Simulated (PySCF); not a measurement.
# C4H7NSi: the cost of one run

Computed with PySCF 2.14.0, with density-fitted response routines of our own, on a single molecule in the gas phase. Atoms are numbered from 0 throughout.

**1. The starting structure**

13 atoms, charge 0, multiplicity 1; geometry from: GFN2-xTB. The atoms were then displaced at random by about 0.01 Å, so the start is not that level's minimum.

Bonds of the start (Å): N0–Si1 1.74, Si1–C2 1.90, C2–C3 1.29, C3–C4 1.46, C4–C5 1.34, C5–Si1 1.89, N0–H6 0.98, N0–H7 1.02, Si1–H8 1.49, C2–H9 1.08, C3–H10 1.11, C4–H11 1.07, C5–H12 1.07.

**2. Geometry optimisation at PBE0-D3(BJ)/def2-SVP**

What the job is given:

```
{"job": {"xc": "PBE0", "basis": "def2-SVP", "d3": "d3bj", "grid": 1, "shake": 0.01, "kind": "geom"}, "charge": 0, "multiplicity": 1}
N      2.281530     0.433210    -0.234080
Si     0.792870     0.160610     0.629380
C     -0.623710     1.251290    -0.018050
C     -1.606120     0.488310    -0.363520
C     -1.457630    -0.960910    -0.230540
C     -0.275710    -1.350820     0.254810
H      3.091460    -0.063680     0.025200
H      2.229590     0.539400    -1.247430
H      1.120370     0.308350     2.070510
H     -0.638170     2.325540    -0.058450
H     -2.587790     0.861200    -0.732090
H     -2.252000    -1.620630    -0.497900
H     -0.068860    -2.388770     0.391830
```

The run is started by

```bash
$ OMP_NUM_THREADS=1 python probes_run.py task.json out
```

This one command runs all jobs of the session in turn.

Q: Estimate the wall time and peak memory of this first job on 1 thread of Arm Neoverse V1, shared host.

About 48 s, with a peak of 0.51 GiB.
